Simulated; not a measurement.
**A two-dimensional sheet of C of the honeycomb type: a line through a two-coordinate scan**

How does the energy of a two-dimensional sheet of C of the honeycomb type (2 atoms in the cell) vary with buckling: height of C1 above C2, at lattice constant a of the sheet (both vectors scaled alike) = 2.600 Å?

Method: DFT PBE, scalar-relativistic, plane waves, PAW.

29 further runs of the same task are left out: 29 set aside as unsound or not needed.

## Step 1: The system as given

It takes space group P6/mmm (No. 191, hexagonal). The conventional cell has a = 2.600 Å, b = 2.600 Å, c = 28.000 Å, α = 90.00°, β = 90.00°, γ = 120.00°. Around C (site symmetry -6m2) lie 3 C at 1.50 Å.

As a file:

```cif
data_structure
_symmetry_space_group_name_H-M 'P 1'
_symmetry_Int_Tables_number 1
_cell_length_a 2.6000
_cell_length_b 2.6000
_cell_length_c 28.0000
_cell_angle_alpha 90.000
_cell_angle_beta 90.000
_cell_angle_gamma 120.000
_cell_volume 163.92
loop_
_atom_site_label
_atom_site_type_symbol
_atom_site_fract_x
_atom_site_fract_y
_atom_site_fract_z
_atom_site_occupancy
C1 C 0.33333 0.66667 0.50000 1
C2 C 0.66667 0.33333 0.50000 1
```

This is the geometry of the first run shown, built on a cell relaxed beforehand with the same method.

## Step 2: What is varied

Atoms count from 1 in the order of the input.

The lattice constant and the buckling of a sheet are varied, nothing relaxed.

First coordinate, lattice constant a of the sheet (both vectors scaled alike): 8 values from 2.220 to 2.664 Å. Second coordinate, buckling: height of C1 above C2: 8 values from 0.000 to 1.000 Å.

Nothing else is relaxed. Points are written as (first, second).

## Step 3: The run at (2.600 Å, 0.000 Å)

Along c the cell is not periodic, so the sheet has no images above or below.

input.yaml reads:

```yaml
crystal:
  lattice:
    - [2.6, 0.0, 0.0]
    - [-1.3, 2.2516660498, 0.0]
    - [0.0, 0.0, 28.0]
  atoms:
    - { symbol: C, position: [0.3333333333, 0.6666666667, 0.5] }
    - { symbol: C, position: [0.6666666667, 0.3333333333, 0.5] }
  periodic: [true, true, false]
basis:
  ecutwfc: 420
kpoints:
  mp_grid: { grid: [21, 21, 1] }
hamiltonian:
  xc: pbe
scf:
  occupations: { method: gaussian, width: 0.1 }
output:
  forces: true
  stress: true
  eigenvalues: true
```

Run with:

```sh
$ dft run input.yaml --threads 1 --pin off --max-ram 3072MiB --backend cpu --events-out ev --progress --plain --runs-dir out
```

What it wrote:

```text
Warning: RAYON_NUM_THREADS=1 ignored (pool sized by the plan → 1); use --threads N
Engine: dft, x86_64-unknown-linux-gnu
Pseudopotentials: kind: paw
Pseudopotential: C, paw, valence charge 4, recommended cutoff 420 eV (normal), C.paw
Functional definition: PBE
  parameter kappa = 0.804
  parameter beta = 0.06672455060314922
  exchange = pbe_x(kappa = kappa, mu = beta*pi^2/3)
  correlation = pbe_c(beta = beta)
Crystal: 2 atoms, lattice volume = 163.921 Å³
Basis set: ecut = 420 eV, 3303 PW (Γ), exchange–correlation on 36×36×384 points (8 copies of the dense FFT grid, shifted against one another)
Bands: 8, of which v1, the nominal top of the filled ones, is band 4 counted from 1 (3 counted from 0)
Symmetry: 24 space group operations
Space group: P6/mmm (ITA 191), of the structure as read, at distance tolerance 5.5e-5 Å
k-points: 48 of 441
Non-local potential: C, projectors of the file, l = 0: 2, l = 1: 2, l = 2: 1
PAW form: soft (Blöchl's): semilocal exchange-correlation on the pseudo side does not see the compensation charge
PAW one-centre angular grid: C, 110 points (default); XC on 64 Gauss nodes
Initial density: superposition of atomic densities (neutral atoms: chi_scale 0, normalization atom), corrected by the library's trained network
Initial wavefunctions: pseudopotential atomic-orbital guess
Functional: x = pbe(κ = 0.804, μ = 0.2195149727645171), c = pbe(β = 0.06672455060314922)
SCF iter   1: F=—  HF=-501.536565 eV  |F-HF|=—  |Δ(HF+E_count)|=         —  Δρ=1.57e-3  dr2=2.80e-3  ethr=1.77e-3  ⟨swp⟩=8.2  Hψ=3619  notcnv=0
preconditioner: auto → LDOS  [metal: Δε(μ)=0.000 eV  Ē_g=15.397 eV  σ=0.100 eV  W_gap=0.00  n_scr=14 (ndim 8)  ℏωp=8.2 eV  f_vac=0.835  D(μ)=0.10/eV (n_scr^D=2)  β→1.0]
SCF iter   2: F=—  HF=-501.536028 eV  |F-HF|=—  |Δ(HF+E_count)|=   5.37e-4  Δρ=3.60e-4  dr2=2.93e-4  ethr=3.50e-5  ⟨swp⟩=3.0  Hψ=1256  notcnv=0
SCF iter   3: F=—  HF=-501.535921 eV  |F-HF|=—  |Δ(HF+E_count)|=   1.07e-4  Δρ=5.72e-5  dr2=3.59e-6  ethr=3.66e-6  ⟨swp⟩=2.7  Hψ=832  notcnv=0
SCF iter   4: F=—  HF=-501.535948 eV  |F-HF|=—  |Δ(HF+E_count)|=   2.71e-5  Δρ=4.99e-6  dr2=1.99e-8  ethr=4.48e-8  ⟨swp⟩=3.3  Hψ=755  notcnv=0
iter 5 did not close the SCF: its close was put off for the readings that it lacked (scf_convergence_deferred on its scf_iter line)
SCF iter   5: F=-501.535948 eV  HF=-501.535948 eV  |F-HF|=1.02e-8  |Δ(HF+E_count)|=   1.47e-7  Δρ=5.16e-7  dr2=2.11e-10  ethr=2.48e-10  ⟨swp⟩=3.2  Hψ=688  notcnv=0
SCF iter   6: F=-501.535948 eV  HF=-501.535948 eV  |F-HF|=9.40e-11  |Δ(HF+E_count)|=   1.01e-8  Δρ=5.97e-8  dr2=4.53e-12  ethr=2.64e-12  ⟨swp⟩=6.8  Hψ=2540  notcnv=0
SCF 1 converged in 6 iterations: F = -501.535948 eV  dr2 = 4.53e-12
SCF converged after 6 iterations
Free energy (F): -501.535948 eV
Harris-Foulkes:  -501.535948 eV  (|F-HF|=9.40e-11)
Internal energy: -501.535437 eV  (E = F + TS)
E sigma→0 (E₀):  -501.535693 eV
Entropy (-TS):   -0.000512 eV (-0.256 meV/atom)
Fermi energy:    -4.668533 eV
--- Per-component energies (eV) ---
  E_band       = -105.834500
  E_kinetic    = 172.831505
  E_local      = -6571.692658  (includes V_loc(G=0)·N_el)
  E_nonlocal   = 52.587293
  E_hartree    = 3184.294530
  E_xc         = -93.496112
  E_vxc        = -115.581886  (∫ρ·V_xc dr)
  E_paw        = -197.837177  (= ΣΔE_a)
  E_vpaw       = -12.567913  (= ΣTr[D̂ρ^β])
  E_aug_tail   = 0.000014  (compensation charges beyond the density's cutoff)
  E_ewald      = 2951.777167
  E_smearing   = -0.000512  (= −TS)
  E_closure    = 0.000000  (closes the sum)
  Σ components = -501.535948   (vs F -501.535948, Δ=0.00e0)
--- Forces (eV/Å), atoms counted from 1 ---
  atom   1  C     -0.00000000     0.00000000     0.00000000
  atom   2  C      0.00000000    -0.00000000    -0.00000000
  max |Σ_I F_I| component: 1.48e-16 eV/Å
--- 2D stress c σ (N/m, compression-positive) ---
      -17.322045      -0.000000      -0.000000
       -0.000000     -17.322045       0.000000
        0.000000       0.000000       0.000000
  P = ½ c Tr σ = -17.3220 N/m
--- Band table (eV; the first three rows and the last of 48) ---
  k-point 0: bands = ["-22.9525", "-11.2762", "-7.7437", "-7.7437", "-0.9512 (-0.9513°)", "-0.2193 (-0.2247°)", "0.3035", "0.4628"]
  k-point 1: bands = ["-22.9038", "-11.2199", "-7.9541", "-7.8412", "-0.8857 (-0.8857°)", "-0.1531 (-0.1585°)", "0.3706", "0.5296"]
  k-point 2: bands = ["-22.7582", "-11.0518", "-8.5405", "-8.1098", "-0.6890 (-0.6891°)", "0.0454 (0.0401°)", "0.5718", "0.7299"]
  k-point 47: bands = ["-16.7981", "-16.7981", "-14.1215", "-4.6685", "-4.6685", "5.7243", "6.8943", "6.8943"]
  ° read free of the cell's end (the report's vacuum.weakly_bound_levels)
```

Run time: 4.4 s. Hardware: 1 thread of Intel Xeon Platinum 8259CL at 2.50GHz (Skylake/Cascade Lake), shared host; peak memory 0.44 GiB.

This gives work function 4.67 eV.

## Step 4: Grid point (2.600 Å, 0.143 Å)

input.yaml reads:

```yaml
crystal:
  lattice:
    - [2.6, 0.0, 0.0]
    - [-1.3, 2.2516660498, 0.0]
    - [0.0, 0.0, 28.0]
  atoms:
    - { symbol: C, position: [0.3333333333, 0.6666666667, 0.5025535714] }
    - { symbol: C, position: [0.6666666667, 0.3333333333, 0.4974464286] }
  periodic: [true, true, false]
basis:
  ecutwfc: 420
kpoints:
  mp_grid: { grid: [21, 21, 1] }
hamiltonian:
  xc: pbe
scf:
  occupations: { method: gaussian, width: 0.1 }
output:
  forces: true
  stress: true
  eigenvalues: true
  write_density: true
  write_potential: true
  elf: true
  volumetric_format: npy
```

Run with:

```sh
$ dft run input.yaml --threads 1 --pin off --max-ram 3072MiB --backend cpu --events-out ev --progress --plain --runs-dir out
```

What it wrote:

```text
Warning: RAYON_NUM_THREADS=1 ignored (pool sized by the plan → 1); use --threads N
[... 8 set-up lines as earlier in the session ...]
Crystal: 2 atoms, lattice volume = 163.921 Å³
Basis set: ecut = 420 eV, 3303 PW (Γ), exchange–correlation on 36×36×384 points (8 copies of the dense FFT grid, shifted against one another)
Bands: 8, of which v1, the nominal top of the filled ones, is band 4 counted from 1 (3 counted from 0)
Symmetry: 12 space group operations
Space group: P-3m1 (ITA 164), of the structure as read, at distance tolerance 5.5e-5 Å
k-points: 48 of 441
[... 6 set-up lines as earlier in the session ...]
SCF iter   1: F=—  HF=-501.369890 eV  |F-HF|=—  |Δ(HF+E_count)|=         —  Δρ=1.33e-3  dr2=2.12e-3  ethr=1.77e-3  ⟨swp⟩=7.9  Hψ=3698  notcnv=0
preconditioner: auto → LDOS  [metal: Δε(μ)=0.000 eV  Ē_g=15.268 eV  σ=0.100 eV  W_gap=0.00  n_scr=14 (ndim 8)  ℏωp=8.2 eV  f_vac=0.836  D(μ)=0.10/eV (n_scr^D=2)  β→1.0]
SCF iter   2: F=—  HF=-501.369705 eV  |F-HF|=—  |Δ(HF+E_count)|=   1.85e-4  Δρ=3.02e-4  dr2=1.82e-4  ethr=2.65e-5  ⟨swp⟩=3.1  Hψ=1281  notcnv=0
SCF iter   3: F=—  HF=-501.369638 eV  |F-HF|=—  |Δ(HF+E_count)|=   6.72e-5  Δρ=4.41e-5  dr2=2.44e-6  ethr=2.27e-6  ⟨swp⟩=2.6  Hψ=775  notcnv=0
SCF iter   4: F=—  HF=-501.369613 eV  |F-HF|=—  |Δ(HF+E_count)|=   2.43e-5  Δρ=5.90e-6  dr2=3.89e-8  ethr=3.05e-8  ⟨swp⟩=3.5  Hψ=800  notcnv=0
iter 5 did not close the SCF: its close was put off for the readings that it lacked (scf_convergence_deferred on its scf_iter line)
SCF iter   5: F=-501.369613 eV  HF=-501.369613 eV  |F-HF|=2.93e-9  |Δ(HF+E_count)|=   6.95e-8  Δρ=8.99e-7  dr2=1.09e-9  ethr=4.87e-10  ⟨swp⟩=3.1  Hψ=662  notcnv=0
SCF iter   6: F=-501.369613 eV  HF=-501.369613 eV  |F-HF|=3.77e-10  |Δ(HF+E_count)|=   2.77e-9  Δρ=1.38e-7  dr2=2.55e-11  ethr=1.36e-11  ⟨swp⟩=13.2  Hψ=3729  notcnv=0
SCF 1 converged in 6 iterations: F = -501.369613 eV  dr2 = 2.55e-11
WARN: The output density's exchange-correlation potential varies sharply where the density is thin. Do not read a vacuum level from v_tot or v_xc, or from such a field of the output density. On a cell that repeats whose density bears no net charge and no dipole along the vacuum's axis use v_es (v_loc + v_h of the components); under efield.dipole_correction with no amplitude use v_es + v_field, which holds any external_charges[].barrier, or the levels of the report's work_function block, which leave it out; under a non-zero efield.amplitude the vacuum is tilted and has no level; on a cell that repeats and bears such a dipole with no correction it is tilted too, and efield.dipole_correction with no amplitude gives each side of its ramp a level where efield: is served; in a cell that repeats whose density bears a net charge (total_charge, or a fill off its count) it is curved and has none; of a slab under crystal.periodic whose density bears no net charge use v_es, which has a level on each side, short of where the two are joined; of another it falls or rises all the way out and has none; of a slab beside external_charges read slab_vacuum_level instead, which it has where they leave it neutral. The grid or the basis barely resolves most such structure, and the values can differ between equally converged runs; as a rule a tighter scf.convergence.dr2_threshold does not remove it. Where the density itself ripples (under the LDA too) a higher basis.ecutwfc lessens it. The files hold the spikes' plane waves up to the density's cutoff. Files: v_tot_of_output_density and the like, and their columns of v_z.tsv (output.write_potential); v_xc_of_output_density and the like, and their columns of v_comp_z.tsv (output.write_potential_components). Measured: with its Gaussian average of σ = 0.25 Å subtracted twice, the exchange-correlation potential is over 0.1 eV at 38 of the grid points where the equally averaged density (valence and model cores) is under 1e-3 e/Å³, and 0.191 eV at the most among them, at an averaged density of 1.7e-7 e/Å³. See output.write_potential in the manual, Limitations
SCF converged after 6 iterations
Free energy (F): -501.369613 eV
Harris-Foulkes:  -501.369613 eV  (|F-HF|=3.77e-10)
Internal energy: -501.369102 eV  (E = F + TS)
E sigma→0 (E₀):  -501.369357 eV
Entropy (-TS):   -0.000512 eV (-0.256 meV/atom)
Fermi energy:    -4.729516 eV
--- Per-component energies (eV) ---
  E_band       = -105.302577
  E_kinetic    = 172.298690
  E_local      = -6565.343195  (includes V_loc(G=0)·N_el)
  E_nonlocal   = 52.622343
  E_hartree    = 3181.517296
  E_xc         = -93.403891
  E_vxc        = -115.458155  (∫ρ·V_xc dr)
  E_paw        = -197.749607  (= ΣΔE_a)
  E_vpaw       = -12.457043  (= ΣTr[D̂ρ^β])
  E_aug_tail   = 0.000014  (compensation charges beyond the density's cutoff)
  E_ewald      = 2948.689249
  E_smearing   = -0.000512  (= −TS)
  E_closure    = -0.000000  (closes the sum)
  Σ components = -501.369613   (vs F -501.369613, Δ=0.00e0)
--- Forces (eV/Å), atoms counted from 1 ---
  atom   1  C     -0.00000000     0.00000000    -2.32530863
  atom   2  C      0.00000000    -0.00000000     2.32530863
  max |Σ_I F_I| component: 0.00e0 eV/Å
--- 2D stress c σ (N/m, compression-positive) ---
      -16.988774      -0.000000       0.000000
       -0.000000     -16.988774       0.000000
        0.000000       0.000000       0.000000
  P = ½ c Tr σ = -16.9888 N/m
--- Band table (eV; the first three rows and the last of 48) ---
  k-point 0: bands = ["-22.9079", "-11.2538", "-7.6056", "-7.6056", "-1.0719 (-1.0719°)", "-0.2197 (-0.2252°)", "0.2885", "0.4644"]
  k-point 1: bands = ["-22.8591", "-11.1981", "-7.8189", "-7.7033", "-1.0093 (-1.0093°)", "-0.1535 (-0.1589°)", "0.3550", "0.5312"]
  k-point 2: bands = ["-22.7130", "-11.0317", "-8.4122", "-7.9725", "-0.8228 (-0.8228°)", "0.0451 (0.0398°)", "0.5542", "0.7315"]
  k-point 47: bands = ["-16.7360", "-16.7360", "-14.0040", "-4.7295", "-4.7295", "5.4958", "7.0348", "7.0348"]
  ° read free of the cell's end (the report's vacuum.weakly_bound_levels)
```

Wall time 5.9 s (1 thread of Intel Xeon Platinum 8259CL at 2.50GHz (Skylake/Cascade Lake), shared host); peak memory 0.45 GiB.

Read from this run: work function 4.73 eV.

Plane-averaged electrostatic potential energy of an electron across the slab, counted from the Fermi level:

z (Å), V (eV) and a bar:
```
     8.17       4.73 ##############################
     8.46       4.73 ##############################
     8.75       4.73 ##############################
     9.04       4.73 ##############################
     9.33       4.73 ##############################
     9.62       4.73 ##############################
     9.92       4.73 ##############################
    10.21       4.73 ##############################
    10.50       4.73 ##############################
    10.79       4.73 ##############################
    11.08       4.73 ##############################
    11.38       4.72 ##############################
    11.67       4.70 ##############################
    11.96       4.66 ##############################
    12.25       4.54 ##############################
    12.54       4.22 #############################
    12.83       3.37 #############################
    13.12       1.08 ##########################
    13.42      -5.38 ####################
    13.71     -17.97 #######
    14.00     -25.04 
    14.29     -17.97 #######
    14.58      -5.38 ####################
    14.88       1.08 ##########################
    15.17       3.37 #############################
    15.46       4.22 #############################
    15.75       4.54 ##############################
    16.04       4.66 ##############################
    16.33       4.70 ##############################
    16.62       4.72 ##############################
    16.92       4.73 ##############################
    17.21       4.73 ##############################
    17.50       4.73 ##############################
    17.79       4.73 ##############################
    18.08       4.73 ##############################
    18.38       4.73 ##############################
    18.67       4.73 ##############################
    18.96       4.73 ##############################
    19.25       4.73 ##############################
    19.54       4.73 ##############################
    19.83       4.73 ##############################
```

Density in a lattice plane of the grid's cell (edges 2.60 and 28.00 Å, at 0.333 of the third edge), which holds C.

Ten even steps from ' ' (0.00 e/Å³) to '@' (1.72 e/Å³):
```
            
            
            
            
            
            
            
            
            
++==++@@@@@@
            
            
            
            
            
            
            
            
            
            
```
Columns run along the first of these edges and rows up along the second, over one cell in 6 and 20 even steps from the bottom left corner. Atoms in the plane (fractional): C at (0.67, 0.50).

ELF in the same plane.

Ten even steps from ' ' (0.00) to '@' (0.77):
```
            
            
            
            
            
            
            
            
::::::::::::
@@**@@##  ##
::..::++**++
            
            
            
            
            
            
            
            
            
```
Columns run along the first of these edges and rows up along the second, over one cell in 6 and 20 even steps from the bottom left corner. Atoms in the plane (fractional): C at (0.67, 0.50).

Both are smooth fields of the valence electrons: close to the nuclei they are not physical.

Maxima of ELF outside the ion cores: 0.93 on the C–C line, 0.8 Å from C.

## Step 5: Point (2.600 Å, 0.286 Å)

input.yaml reads:

```yaml
crystal:
  lattice:
    - [2.6, 0.0, 0.0]
    - [-1.3, 2.2516660498, 0.0]
    - [0.0, 0.0, 28.0]
  atoms:
    - { symbol: C, position: [0.3333333333, 0.6666666667, 0.5051071429] }
    - { symbol: C, position: [0.6666666667, 0.3333333333, 0.4948928571] }
  periodic: [true, true, false]
basis:
  ecutwfc: 420
kpoints:
  mp_grid: { grid: [21, 21, 1] }
hamiltonian:
  xc: pbe
scf:
  occupations: { method: gaussian, width: 0.1 }
output:
  forces: true
  stress: true
  eigenvalues: true
```

Run with:

```sh
$ dft run input.yaml --threads 1 --pin off --max-ram 3072MiB --backend cpu --events-out ev --progress --plain --runs-dir out
```

What it wrote:

```text
[... 30 lines left out ...]
SCF 1 converged in 6 iterations: F = -500.871621 eV  dr2 = 6.01e-12
SCF converged after 6 iterations
Free energy (F): -500.871621 eV
Harris-Foulkes:  -500.871621 eV  (|F-HF|=4.80e-11)
Internal energy: -500.871109 eV  (E = F + TS)
E sigma→0 (E₀):  -500.871365 eV
Entropy (-TS):   -0.000512 eV (-0.256 meV/atom)
Fermi energy:    -4.891901 eV
--- Per-component energies (eV) ---
  E_band       = -103.677113
  E_kinetic    = 170.775777
  E_local      = -6546.738174  (includes V_loc(G=0)·N_el)
  E_nonlocal   = 52.730347
  E_hartree    = 3173.396137
  E_xc         = -93.132296
  E_vxc        = -115.093818  (∫ρ·V_xc dr)
  E_paw        = -197.502070  (= ΣΔE_a)
  E_vpaw       = -12.143616  (= ΣTr[D̂ρ^β])
  E_aug_tail   = 0.000014  (compensation charges beyond the density's cutoff)
  E_ewald      = 2939.599156
  E_smearing   = -0.000512  (= −TS)
  E_closure    = 0.000000  (closes the sum)
  Σ components = -500.871621   (vs F -500.871621, Δ=0.00e0)
--- Forces (eV/Å), atoms counted from 1 ---
  atom   1  C     -0.00000000     0.00000000    -4.63520271
  atom   2  C      0.00000000    -0.00000000     4.63520271
  max |Σ_I F_I| component: 7.40e-17 eV/Å
--- 2D stress c σ (N/m, compression-positive) ---
      -15.924744      -0.000000      -0.000000
       -0.000000     -15.924744       0.000000
        0.000000       0.000000       0.000000
  P = ½ c Tr σ = -15.9247 N/m
--- Band table (eV; the first three rows and the last of 48) ---
  k-point 0: bands = ["-22.7599", "-11.1975", "-7.1960", "-7.1960", "-1.4819 (-1.4819°)", "-0.2192 (-0.2247°)", "0.2434", "0.4692"]
  k-point 1: bands = ["-22.7108", "-11.1429", "-7.4177", "-7.2943", "-1.4293 (-1.4293°)", "-0.1529 (-0.1583°)", "0.3082", "0.5361"]
  k-point 2: bands = ["-22.5634", "-10.9802", "-8.0317", "-7.5648", "-1.2763 (-1.2763°)", "0.0458 (0.0405°)", "0.5014", "0.7365"]
  k-point 47: bands = ["-16.5367", "-16.5367", "-13.6532", "-4.8919", "-4.8919", "4.8357", "7.4228", "7.4228"]
  ° read free of the cell's end (the report's vacuum.weakly_bound_levels)
```

Wall time 4.6 s (1 thread of Intel Xeon Platinum 8259CL at 2.50GHz (Skylake/Cascade Lake), shared host); peak memory 0.44 GiB.

Read from this run: work function 4.89 eV.

[end of part 1 of 2]
